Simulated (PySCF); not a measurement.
# H5O2PSi: core binding energies at several levels of theory, part 2 of 3

PySCF 2.14.0. Atoms count from 0. The steps go on from the part before.

### Step 6. X-ray photoelectron lines: PBE, X2C

Job settings and geometry (Å):

```
{"job": {"kind": "xps", "xc": "PBE"}, "charge": 0, "multiplicity": 1}
O     -1.069386    -1.268335     0.651280
Si    -0.231175    -0.097766    -0.171234
O     -1.159223     1.246864    -0.481733
P      1.377538     0.522844     1.258593
H     -1.864739    -1.621410     0.242253
H      0.245720    -0.627801    -1.490058
H     -1.452397     1.371118    -1.388224
H      2.129916     1.170315     0.229194
H      2.083853    -0.711992     1.117142
```

Method: delta-SCF UKS PBE, pcX-2 on the ionised atom, pcseg-1 elsewhere, spin-free X2C.

The log of the run:

```text
ground state, core basis on atom 0 (O), 120 functions
  cycle   1  E = -785.08394924  |g| = 1.10e+00
  cycle   2  E = -784.11651013  |g| = 2.43e+00
  cycle   3  E = -785.29823216  |g| = 1.41e-01
  cycle   4  E = -785.30262526  |g| = 8.43e-02
  cycle   5  E = -785.30410315  |g| = 4.02e-02
  cycle   6  E = -785.30442294  |g| = 8.53e-03
  cycle   7  E = -785.30443925  |g| = 2.23e-03
  cycle   8  E = -785.30444169  |g| = 4.38e-04
  E(ground) = -785.30438334 Eh
hole in O 1s of atom 0
  cycle   1  E = -764.73421725  |g| = 2.24e+00
  cycle   2  E = -762.18950598  |g| = 2.77e+00
  cycle   3  E = -765.20019489  |g| = 7.62e-01
  cycle   4  E = -765.45683254  |g| = 4.01e-01
  cycle   5  E = -765.52094391  |g| = 2.47e-01
  cycle   6  E = -765.54272786  |g| = 8.21e-02
  cycle   7  E = -765.54632398  |g| = 1.34e-02
  cycle   8  E = -765.54643874  |g| = 3.75e-03
  cycle   9  E = -765.54644642  |g| = 1.15e-03
  cycle  10  E = -765.54644776  |g| = 2.43e-04
  E(ion) = -765.54633603 Eh   <S^2> = 0.7563   hole on atom = 1.000   binding energy = 537.644 eV
ground state, core basis on atom 1 (Si), 131 functions
  cycle   1  E = -785.35356789  |g| = 2.74e-01
  cycle   2  E = -785.35253747  |g| = 1.02e-01
  cycle   3  E = -785.35077181  |g| = 1.36e-01
  cycle   4  E = -785.35425554  |g| = 2.43e-02
  cycle   5  E = -785.35435807  |g| = 5.13e-03
  cycle   6  E = -785.35436413  |g| = 1.25e-03
  cycle   7  E = -785.35436572  |g| = 2.79e-04
  E(ground) = -785.35405021 Eh
hole in Si 1s of atom 1
  cycle   1  E = -716.49337980  |g| = 4.42e+00
  cycle   2  E = -715.85648275  |g| = 2.61e+00
  cycle   3  E = -716.56066436  |g| = 1.26e+00
  cycle   4  E = -717.43889257  |g| = 5.40e-01
  cycle   5  E = -717.53811135  |g| = 2.76e-01
  cycle   6  E = -717.57272099  |g| = 5.93e-02
  cycle   7  E = -717.57446407  |g| = 1.78e-02
  cycle   8  E = -717.57471251  |g| = 6.23e-03
  cycle   9  E = -717.57472758  |g| = 2.99e-03
  cycle  10  E = -717.57473040  |g| = 6.72e-04
  cycle  11  E = -717.57473177  |g| = 1.05e-04
  E(ion) = -717.57441822 Eh   <S^2> = 0.7514   hole on atom = 1.000   binding energy = 1844.378 eV
hole in Si 2p of atom 1
  cycle   1  E = -781.08641550  |g| = 1.24e+00
  cycle   2  E = -780.49418844  |g| = 1.52e+00
  cycle   3  E = -781.28489847  |g| = 4.76e-01
  cycle   4  E = -781.40257582  |g| = 1.85e-01
  cycle   5  E = -781.41067906  |g| = 9.97e-02
  cycle   6  E = -781.41604488  |g| = 1.48e-02
  cycle   7  E = -781.41618193  |g| = 3.45e-03
  cycle   8  E = -781.41618846  |g| = 1.99e-03
  cycle   9  E = -781.41618975  |g| = 8.96e-04
  cycle  10  E = -781.41618954  |g| = 1.14e-04
  E(ion) = -781.41586532 Eh   <S^2> = 0.7519   hole on atom = 1.002   binding energy = 107.163 eV
  2p3/2 = 106.977 eV   2p1/2 = 107.602 eV
ground state, core basis on atom 3 (P), 131 functions
  cycle   1  E = -785.36724494  |g| = 3.10e-01
  cycle   2  E = -785.36704741  |g| = 5.84e-02
  cycle   3  E = -785.36609699  |g| = 8.72e-02
  cycle   4  E = -785.36761107  |g| = 1.45e-02
  cycle   5  E = -785.36764566  |g| = 3.44e-03
  cycle   6  E = -785.36764919  |g| = 4.08e-04
  E(ground) = -785.36763661 Eh
hole in P 1s of atom 3
  cycle   1  E = -705.35019253  |g| = 4.79e+00
  cycle   2  E = -703.40480515  |g| = 2.84e+00
  cycle   3  E = -698.79907512  |g| = 2.72e+00
  cycle   4  E = -706.46975215  |g| = 2.25e-01
  cycle   5  E = -706.47133894  |g| = 2.11e-01
  cycle   6  E = -706.49607859  |g| = 4.62e-02
  cycle   7  E = -706.49700100  |g| = 2.00e-02
  cycle   8  E = -706.49714130  |g| = 7.74e-03
  cycle   9  E = -706.49716461  |g| = 2.57e-03
  cycle  10  E = -706.49716816  |g| = 6.89e-04
  cycle  11  E = -706.49716762  |g| = 2.34e-04
  E(ion) = -706.49712955 Eh   <S^2> = 0.7514   hole on atom = 1.000   binding energy = 2146.176 eV
hole in P 2p of atom 3
  cycle   1  E = -779.99797291  |g| = 1.37e+00
  cycle   2  E = -779.32000197  |g| = 1.57e+00
  cycle   3  E = -780.22261545  |g| = 5.60e-01
  cycle   4  E = -780.35703110  |g| = 2.33e-01
  cycle   5  E = -780.37053673  |g| = 1.08e-01
  cycle   6  E = -780.37686932  |g| = 2.52e-02
  cycle   7  E = -780.37713992  |g| = 1.02e-02
  cycle   8  E = -780.37717566  |g| = 3.62e-03
  cycle   9  E = -780.37718093  |g| = 5.69e-04
  cycle  10  E = -780.37718218  |g| = 2.16e-04
  E(ion) = -780.37713416 Eh   <S^2> = 0.7516   hole on atom = 1.002   binding energy = 135.798 eV
  2p3/2 = 135.569 eV   2p1/2 = 136.461 eV
```

Wall time 11 s (1 thread of Arm Neoverse V1, shared host); peak memory 0.48 GiB.

Binding energies by hole, beside the orbital energy of the ground state; the difference holds orbital relaxation and, for a density functional, its self-interaction error:

```csv
hole,stands for,environment,ΔSCF (eV; 2p as the shell's mean),−ε (eV),⟨S²⟩
O1s on O0,"O0, O2","oxygen bonded to Si, H",537.64,510.7,0.756
Si1s on Si1,Si1,"silicon bonded to 2 O, P, H",1844.38,1784.5,0.751
Si2p on Si1,Si1,"silicon bonded to 2 O, P, H",107.19,94.9,0.752
P1s on P3,P3,"phosphorus bonded to Si, 2 H",2146.18,2081.2,0.751
P2p on P3,P3,"phosphorus bonded to Si, 2 H",135.87,122.6,0.752
```

Each hole run stands for the others of its class of like atoms.

With the spin-orbit splitting: Si1 2p3/2 106.98, 2p1/2 107.60 eV; P3 2p3/2 135.57, 2p1/2 136.46 eV. The table gives each 2p level as the mean over the whole 2p shell (two parts 2p3/2, one part 2p1/2), which differs a little from the single hole in the log.

### Step 7. Core holes by ΔSCF: HF, X2C

Same as in step 6 but for these lines:

```diff
@@ -1,2 +1,2 @@
-{"job": {"kind": "xps", "xc": "PBE"}, "charge": 0, "multiplicity": 1}
+{"job": {"kind": "xps", "xc": "HF"}, "charge": 0, "multiplicity": 1}
 O     -1.069386    -1.268335     0.651280
```

With the program's defaults for keys left out, this is: delta-SCF UKS HF, pcX-2 on the ionised atom, pcseg-1 elsewhere, spin-free X2C.

The log of the run:

```text
ground state, core basis on atom 0 (O), 120 functions
  cycle   1  E = -783.64993892  |g| = 6.76e-01
  cycle   2  E = -783.72497064  |g| = 4.03e-01
  cycle   3  E = -783.75358925  |g| = 5.53e-02
  cycle   4  E = -783.75476200  |g| = 1.16e-02
  cycle   5  E = -783.75485239  |g| = 2.73e-03
  cycle   6  E = -783.75485826  |g| = 1.00e-03
  cycle   7  E = -783.75485875  |g| = 3.49e-04
  E(ground) = -783.75485875 Eh
hole in O 1s of atom 0
  cycle   1  E = -763.17595215  |g| = 2.20e+00
  cycle   2  E = -763.70932646  |g| = 1.13e+00
  cycle   3  E = -763.97518735  |g| = 9.79e-02
  cycle   4  E = -763.97789595  |g| = 2.16e-02
  cycle   5  E = -763.97822303  |g| = 1.31e-02
  cycle   6  E = -763.97836384  |g| = 5.03e-03
  cycle   7  E = -763.97839312  |g| = 1.35e-03
  cycle   8  E = -763.97839553  |g| = 4.33e-04
  E(ion) = -763.97839553 Eh   <S^2> = 0.7678   hole on atom = 1.000   binding energy = 538.145 eV
ground state, core basis on atom 1 (Si), 131 functions
  cycle   1  E = -783.80564633  |g| = 8.54e-02
  cycle   2  E = -783.80615983  |g| = 2.56e-02
  cycle   3  E = -783.80625320  |g| = 1.09e-02
  cycle   4  E = -783.80627566  |g| = 1.10e-03
  cycle   5  E = -783.80627617  |g| = 3.84e-04
  E(ground) = -783.80627617 Eh
hole in Si 1s of atom 1
  cycle   1  E = -714.81622717  |g| = 4.32e+00
  cycle   2  E = -715.73005379  |g| = 1.03e+00
  cycle   3  E = -715.85052671  |g| = 1.44e-01
  cycle   4  E = -715.85785820  |g| = 5.29e-02
  cycle   5  E = -715.85901923  |g| = 1.01e-02
  cycle   6  E = -715.85910908  |g| = 3.81e-03
  cycle   7  E = -715.85913549  |g| = 1.51e-03
  cycle   8  E = -715.85914144  |g| = 7.00e-04
  cycle   9  E = -715.85914319  |g| = 3.10e-04
  E(ion) = -715.85914319 Eh   <S^2> = 0.7544   hole on atom = 1.000   binding energy = 1848.936 eV
hole in Si 2p of atom 1
  cycle   1  E = -779.53509406  |g| = 1.21e+00
  cycle   2  E = -779.80183314  |g| = 4.42e-01
  cycle   3  E = -779.84914363  |g| = 6.24e-02
  cycle   4  E = -779.85092572  |g| = 2.60e-02
  cycle   5  E = -779.85134408  |g| = 8.53e-03
  cycle   6  E = -779.85144182  |g| = 4.00e-03
  cycle   7  E = -779.85147871  |g| = 1.64e-03
  cycle   8  E = -779.85148609  |g| = 5.44e-04
  cycle   9  E = -779.85148687  |g| = 1.56e-04
  E(ion) = -779.85148687 Eh   <S^2> = 0.7606   hole on atom = 1.002   binding energy = 107.615 eV
  2p3/2 = 107.428 eV   2p1/2 = 108.023 eV
ground state, core basis on atom 3 (P), 131 functions
  cycle   1  E = -783.81567985  |g| = 8.46e-02
  cycle   2  E = -783.81588093  |g| = 8.32e-03
  cycle   3  E = -783.81589413  |g| = 3.59e-03
  cycle   4  E = -783.81589699  |g| = 1.12e-03
  cycle   5  E = -783.81589753  |g| = 3.17e-04
  E(ground) = -783.81589753 Eh
hole in P 1s of atom 3
  cycle   1  E = -703.66185267  |g| = 4.68e+00
  cycle   2  E = -704.65636471  |g| = 1.07e+00
  cycle   3  E = -704.77113632  |g| = 9.74e-02
  cycle   4  E = -704.77349282  |g| = 1.60e-02
  cycle   5  E = -704.77361381  |g| = 5.17e-03
  cycle   6  E = -704.77364205  |g| = 2.98e-03
  cycle   7  E = -704.77365594  |g| = 1.74e-03
  cycle   8  E = -704.77366619  |g| = 7.24e-04
  cycle   9  E = -704.77366804  |g| = 2.47e-04
  E(ion) = -704.77366804 Eh   <S^2> = 0.7550   hole on atom = 1.000   binding energy = 2150.849 eV
hole in P 2p of atom 3
  cycle   1  E = -778.44626155  |g| = 1.34e+00
  cycle   2  E = -778.77564443  |g| = 4.61e-01
  cycle   3  E = -778.81386571  |g| = 2.59e-02
  cycle   4  E = -778.81428786  |g| = 1.00e-02
  cycle   5  E = -778.81438547  |g| = 5.59e-03
  cycle   6  E = -778.81444743  |g| = 4.54e-03
  cycle   7  E = -778.81443864  |g| = 3.12e-03
  cycle   8  E = -778.81442961  |g| = 1.19e-03
  cycle   9  E = -778.81443355  |g| = 5.43e-04
  cycle  10  E = -778.81443458  |g| = 2.13e-04
  E(ion) = -778.81443458 Eh   <S^2> = 0.7600   hole on atom = 1.002   binding energy = 136.097 eV
  2p3/2 = 135.824 eV   2p1/2 = 136.676 eV
```

It took 11 s on 1 thread of Arm Neoverse V1, shared host; peak memory 0.48 GiB.

Binding energies by hole, beside the orbital energy of the ground state; the difference holds orbital relaxation and, for a density functional, its self-interaction error:

```csv
hole,stands for,environment,ΔSCF (eV; 2p as the shell's mean),−ε (eV),⟨S²⟩
O1s on O0,"O0, O2","oxygen bonded to Si, H",538.14,560.0,0.768
Si1s on Si1,Si1,"silicon bonded to 2 O, P, H",1848.94,1877.3,0.754
Si2p on Si1,Si1,"silicon bonded to 2 O, P, H",107.63,116.2,0.761
P1s on P3,P3,"phosphorus bonded to Si, 2 H",2150.85,2181.1,0.755
P2p on P3,P3,"phosphorus bonded to Si, 2 H",136.11,146.1,0.760
```

Each hole run stands for the others of its class of like atoms.

With the spin-orbit splitting: Si1 2p3/2 107.43, 2p1/2 108.02 eV; P3 2p3/2 135.82, 2p1/2 136.68 eV. The table gives each 2p level as the mean over the whole 2p shell (two parts 2p3/2, one part 2p1/2), which differs a little from the single hole in the log.

### Step 8. Core holes by ΔSCF: SCAN, X2C

Same as in step 7 but for these lines:

```diff
@@ -1,2 +1,2 @@
-{"job": {"kind": "xps", "xc": "HF"}, "charge": 0, "multiplicity": 1}
+{"job": {"kind": "xps", "basis": "pcX-1"}, "charge": 0, "multiplicity": 1}
 O     -1.069386    -1.268335     0.651280
```

Level: delta-SCF UKS SCAN, pcX-1 on the ionised atom, pcseg-1 elsewhere, spin-free X2C.

The log of the run:

```text
ground state, core basis on atom 0 (O), 99 functions
  cycle   1  E = -785.48828209  |g| = 1.02e+00
  cycle   2  E = -785.00084381  |g| = 1.88e+00
  cycle   3  E = -785.67176944  |g| = 1.12e-01
  cycle   4  E = -785.67440044  |g| = 5.21e-02
  cycle   5  E = -785.67502212  |g| = 2.33e-02
  cycle   6  E = -785.67512122  |g| = 6.47e-03
  cycle   7  E = -785.67512834  |g| = 2.18e-03
  cycle   8  E = -785.67512909  |g| = 3.34e-04
  E(ground) = -785.73297920 Eh
hole in O 1s of atom 0
  cycle   1  E = -765.07485381  |g| = 2.21e+00
  cycle   2  E = -762.92290706  |g| = 2.50e+00
  cycle   3  E = -765.55520072  |g| = 7.43e-01
  cycle   4  E = -765.82954232  |g| = 2.71e-01
  cycle   5  E = -765.85992156  |g| = 1.70e-01
  cycle   6  E = -765.87193386  |g| = 6.48e-02
  cycle   7  E = -765.87379575  |g| = 1.22e-02
  cycle   8  E = -765.87388548  |g| = 3.00e-03
  cycle   9  E = -765.87389077  |g| = 1.21e-03
  cycle  10  E = -765.87389101  |g| = 3.20e-04
  E(ion) = -765.93322487 Eh   <S^2> = 0.7610   hole on atom = 1.000   binding energy = 538.779 eV
ground state, core basis on atom 1 (Si), 111 functions
  cycle   1  E = -785.77404918  |g| = 1.85e-01
  cycle   2  E = -785.77398419  |g| = 5.03e-02
  cycle   3  E = -785.77369434  |g| = 5.63e-02
  cycle   4  E = -785.77425268  |g| = 1.30e-02
  cycle   5  E = -785.77428131  |g| = 1.45e-03
  cycle   6  E = -785.77427936  |g| = 1.46e-04
  E(ground) = -785.79219788 Eh
hole in Si 1s of atom 1
  cycle   1  E = -716.80546619  |g| = 4.35e+00
  cycle   2  E = -716.73731397  |g| = 2.20e+00
  cycle   3  E = -717.25258780  |g| = 9.94e-01
  cycle   4  E = -717.79369593  |g| = 3.58e-01
  cycle   5  E = -717.84286809  |g| = 1.50e-01
  cycle   6  E = -717.85225438  |g| = 3.96e-02
  cycle   7  E = -717.85309999  |g| = 1.03e-02
  cycle   8  E = -717.85318474  |g| = 3.38e-03
  cycle   9  E = -717.85319050  |g| = 1.89e-03
  cycle  10  E = -717.85319121  |g| = 6.30e-04
  cycle  11  E = -717.85319261  |g| = 1.36e-04
  E(ion) = -717.87962069 Eh   <S^2> = 0.7521   hole on atom = 1.000   binding energy = 1847.995 eV
hole in Si 2p of atom 1
  cycle   1  E = -781.46768874  |g| = 1.23e+00
  cycle   2  E = -781.19965169  |g| = 1.21e+00
  cycle   3  E = -781.69800184  |g| = 3.91e-01
  cycle   4  E = -781.77997224  |g| = 1.27e-01
  cycle   5  E = -781.78417819  |g| = 6.29e-02
  cycle   6  E = -781.78624278  |g| = 9.95e-03
  cycle   7  E = -781.78630600  |g| = 3.33e-03
  cycle   8  E = -781.78631400  |g| = 1.06e-03
  cycle   9  E = -781.78631417  |g| = 4.47e-04
  E(ion) = -781.81513686 Eh   <S^2> = 0.7523   hole on atom = 1.003   binding energy = 108.221 eV
  2p3/2 = 108.042 eV   2p1/2 = 108.665 eV
ground state, core basis on atom 3 (P), 111 functions
  cycle   1  E = -785.78771308  |g| = 2.16e-01
  cycle   2  E = -785.78737700  |g| = 5.97e-02
  cycle   3  E = -785.78713956  |g| = 7.07e-02
  cycle   4  E = -785.78848133  |g| = 8.68e-03
  cycle   5  E = -785.78849654  |g| = 3.50e-03
  cycle   6  E = -785.78849735  |g| = 2.18e-04
  E(ground) = -785.81847503 Eh
hole in P 1s of atom 3
  cycle   1  E = -705.63763251  |g| = 4.71e+00
  cycle   2  E = -705.98519711  |g| = 2.06e+00
  cycle   3  E = -706.48972078  |g| = 7.18e-01
  cycle   4  E = -706.73987174  |g| = 2.67e-01
  cycle   5  E = -706.77582606  |g| = 9.32e-02
  cycle   6  E = -706.77867947  |g| = 3.39e-02
  cycle   7  E = -706.77913923  |g| = 8.28e-03
  cycle   8  E = -706.77916796  |g| = 4.23e-03
  cycle   9  E = -706.77917316  |g| = 1.79e-03
  cycle  10  E = -706.77917434  |g| = 2.49e-04
  E(ion) = -706.81036596 Eh   <S^2> = 0.7519   hole on atom = 1.000   binding energy = 2149.920 eV
hole in P 2p of atom 3
  cycle   1  E = -780.37228472  |g| = 1.37e+00
  cycle   2  E = -780.34934863  |g| = 1.10e+00
  cycle   3  E = -780.72499618  |g| = 2.18e-01
  cycle   4  E = -780.74905365  |g| = 1.02e-01
  cycle   5  E = -780.75246411  |g| = 4.88e-02
  cycle   6  E = -780.75345170  |g| = 1.17e-02
  cycle   7  E = -780.75351561  |g| = 5.00e-03
  cycle   8  E = -780.75352476  |g| = 2.73e-03
  cycle   9  E = -780.75352785  |g| = 7.23e-04
  cycle  10  E = -780.75352837  |g| = 1.83e-04
  E(ion) = -780.79461570 Eh   <S^2> = 0.7535   hole on atom = 1.002   binding energy = 136.706 eV
  2p3/2 = 136.478 eV   2p1/2 = 137.365 eV
```

It took 13 s on 1 thread of Arm Neoverse V1, shared host; peak memory 0.48 GiB.

Binding energies by hole, beside the orbital energy of the ground state; the difference holds orbital relaxation and, for a density functional, its self-interaction error:

```csv
hole,stands for,environment,ΔSCF (eV; 2p as the shell's mean),−ε (eV),⟨S²⟩
O1s on O0,"O0, O2","oxygen bonded to Si, H",538.78,516.5,0.761
Si1s on Si1,Si1,"silicon bonded to 2 O, P, H",1848.00,1794.5,0.752
Si2p on Si1,Si1,"silicon bonded to 2 O, P, H",108.25,97.3,0.752
P1s on P3,P3,"phosphorus bonded to Si, 2 H",2149.92,2092.5,0.752
P2p on P3,P3,"phosphorus bonded to Si, 2 H",136.77,125.6,0.753
```

Each hole run stands for the others of its class of like atoms.

With the spin-orbit splitting: Si1 2p3/2 108.04, 2p1/2 108.67 eV; P3 2p3/2 136.48, 2p1/2 137.37 eV. The table gives each 2p level as the mean over the whole 2p shell (two parts 2p3/2, one part 2p1/2), which differs a little from the single hole in the log.

### Step 9. Core holes by ΔSCF: SCAN, X2C

Same as in step 8 but for these lines:

```diff
@@ -1,2 +1,2 @@
-{"job": {"kind": "xps", "basis": "pcX-1"}, "charge": 0, "multiplicity": 1}
+{"job": {"kind": "xps", "basis": "def2-TZVP"}, "charge": 0, "multiplicity": 1}
 O     -1.069386    -1.268335     0.651280
```

Method: delta-SCF UKS SCAN, def2-TZVP on the ionised atom, pcseg-1 elsewhere, spin-free X2C.

The log of the run:

```text
ground state, core basis on atom 0 (O), 106 functions
  cycle   1  E = -785.52709194  |g| = 1.03e+00
  cycle   2  E = -784.97801399  |g| = 1.96e+00
  cycle   3  E = -785.71838368  |g| = 1.21e-01
  cycle   4  E = -785.72106225  |g| = 7.14e-02
  cycle   5  E = -785.72209830  |g| = 2.57e-02
  cycle   6  E = -785.72222212  |g| = 5.62e-03
  cycle   7  E = -785.72223072  |g| = 1.87e-03
  cycle   8  E = -785.72223334  |g| = 3.29e-04
  E(ground) = -785.78041358 Eh
hole in O 1s of atom 0
  cycle   1  E = -765.11521506  |g| = 2.13e+00
  cycle   2  E = -763.00765459  |g| = 2.27e+00
  cycle   3  E = -765.51901546  |g| = 8.17e-01
  cycle   4  E = -765.86618734  |g| = 2.45e-01
  cycle   5  E = -765.88363998  |g| = 1.87e-01
  cycle   6  E = -765.89841596  |g| = 6.34e-02
  cycle   7  E = -765.90018427  |g| = 1.27e-02
  cycle   8  E = -765.90029085  |g| = 2.69e-03
  cycle   9  E = -765.90029694  |g| = 1.25e-03
  cycle  10  E = -765.90029685  |g| = 3.53e-04
  E(ion) = -765.95971924 Eh   <S^2> = 0.7608   hole on atom = 1.000   binding energy = 539.349 eV
ground state, core basis on atom 1 (Si), 108 functions
  cycle   1  E = -785.73453980  |g| = 1.06e-01
  cycle   2  E = -785.73104514  |g| = 1.69e-01
  cycle   3  E = -785.73649542  |g| = 1.81e-02
  cycle   4  E = -785.73654738  |g| = 4.34e-03
  cycle   5  E = -785.73655224  |g| = 1.71e-03
  cycle   6  E = -785.73655376  |g| = 6.64e-04
  cycle   7  E = -785.73655416  |g| = 1.16e-04
  E(ground) = -785.75558909 Eh
hole in Si 1s of atom 1
  cycle   1  E = -716.75215328  |g| = 2.95e+00
  cycle   2  E = -716.50000489  |g| = 1.90e+00
  cycle   3  E = -717.12629754  |g| = 9.30e-01
  cycle   4  E = -717.65591028  |g| = 2.43e-01
  cycle   5  E = -717.67245414  |g| = 1.41e-01
  cycle   6  E = -717.68172729  |g| = 2.53e-02
  cycle   7  E = -717.68208185  |g| = 7.74e-03
  cycle   8  E = -717.68212236  |g| = 4.00e-03
  cycle   9  E = -717.68212890  |g| = 1.55e-03
  cycle  10  E = -717.68212835  |g| = 4.13e-04
  E(ion) = -717.70917434 Eh   <S^2> = 0.7518   hole on atom = 1.000   binding energy = 1851.637 eV
hole in Si 2p of atom 1
  cycle   1  E = -781.43416988  |g| = 1.19e+00
  cycle   2  E = -781.06532748  |g| = 1.24e+00
  cycle   3  E = -781.63480121  |g| = 4.42e-01
  cycle   4  E = -781.74373247  |g| = 1.31e-01
  cycle   5  E = -781.74811155  |g| = 6.80e-02
  cycle   6  E = -781.75052830  |g| = 1.23e-02
  cycle   7  E = -781.75061805  |g| = 3.26e-03
  cycle   8  E = -781.75062400  |g| = 1.90e-03
  cycle   9  E = -781.75062467  |g| = 7.96e-04
  cycle  10  E = -781.75062466  |g| = 1.67e-04
  E(ion) = -781.78147254 Eh   <S^2> = 0.7523   hole on atom = 1.003   binding energy = 108.141 eV
  2p3/2 = 107.962 eV   2p1/2 = 108.575 eV
ground state, core basis on atom 3 (P), 108 functions
  cycle   1  E = -785.71029507  |g| = 4.47e-02
  cycle   2  E = -785.70994373  |g| = 5.29e-02
  cycle   3  E = -785.71096887  |g| = 6.94e-03
  cycle   4  E = -785.71097698  |g| = 2.00e-03
  cycle   5  E = -785.71097524  |g| = 5.46e-04
  cycle   6  E = -785.71097597  |g| = 1.61e-04
  E(ground) = -785.74264782 Eh
hole in P 1s of atom 3
  cycle   1  E = -705.53861381  |g| = 3.19e+00
  cycle   2  E = -705.32527993  |g| = 1.86e+00
  cycle   3  E = -705.98020668  |g| = 9.50e-01
  cycle   4  E = -706.53279232  |g| = 2.22e-01
  cycle   5  E = -706.54462175  |g| = 1.35e-01
  cycle   6  E = -706.55270612  |g| = 3.07e-02
  cycle   7  E = -706.55315338  |g| = 9.64e-03
  cycle   8  E = -706.55320074  |g| = 3.81e-03
  cycle   9  E = -706.55320618  |g| = 1.64e-03
  cycle  10  E = -706.55320794  |g| = 4.74e-04
  E(ion) = -706.58566717 Eh   <S^2> = 0.7518   hole on atom = 1.000   binding energy = 2153.971 eV
hole in P 2p of atom 3
  cycle   1  E = -780.29043712  |g| = 1.32e+00
  cycle   2  E = -780.21848714  |g| = 1.03e+00
  cycle   3  E = -780.61655624  |g| = 2.84e-01
  cycle   4  E = -780.66097788  |g| = 1.17e-01
  cycle   5  E = -780.66516270  |g| = 4.92e-02
  cycle   6  E = -780.66628590  |g| = 1.22e-02
  cycle   7  E = -780.66635937  |g| = 4.50e-03
  cycle   8  E = -780.66636571  |g| = 3.46e-03
  cycle   9  E = -780.66637053  |g| = 5.90e-04
  cycle  10  E = -780.66637115  |g| = 2.61e-04
  E(ion) = -780.71013976 Eh   <S^2> = 0.7534   hole on atom = 1.002   binding energy = 136.942 eV
  2p3/2 = 136.719 eV   2p1/2 = 137.592 eV
```

Wall time 15 s (1 thread of Arm Neoverse V1, shared host); peak memory 0.48 GiB.

Binding energies by hole, beside the orbital energy of the ground state; the difference holds orbital relaxation and, for a density functional, its self-interaction error:

```csv
hole,stands for,environment,ΔSCF (eV; 2p as the shell's mean),−ε (eV),⟨S²⟩
O1s on O0,"O0, O2","oxygen bonded to Si, H",539.35,516.7,0.761
Si1s on Si1,Si1,"silicon bonded to 2 O, P, H",1851.64,1795.4,0.752
Si2p on Si1,Si1,"silicon bonded to 2 O, P, H",108.17,97.2,0.752
P1s on P3,P3,"phosphorus bonded to Si, 2 H",2153.97,2093.6,0.752
P2p on P3,P3,"phosphorus bonded to Si, 2 H",137.01,125.7,0.753
```

Each hole run stands for the others of its class of like atoms.

With the spin-orbit splitting: Si1 2p3/2 107.96, 2p1/2 108.57 eV; P3 2p3/2 136.72, 2p1/2 137.59 eV. The table gives each 2p level as the mean over the whole 2p shell (two parts 2p3/2, one part 2p1/2), which differs a little from the single hole in the log.

(Part 2 of 3 ends here.)
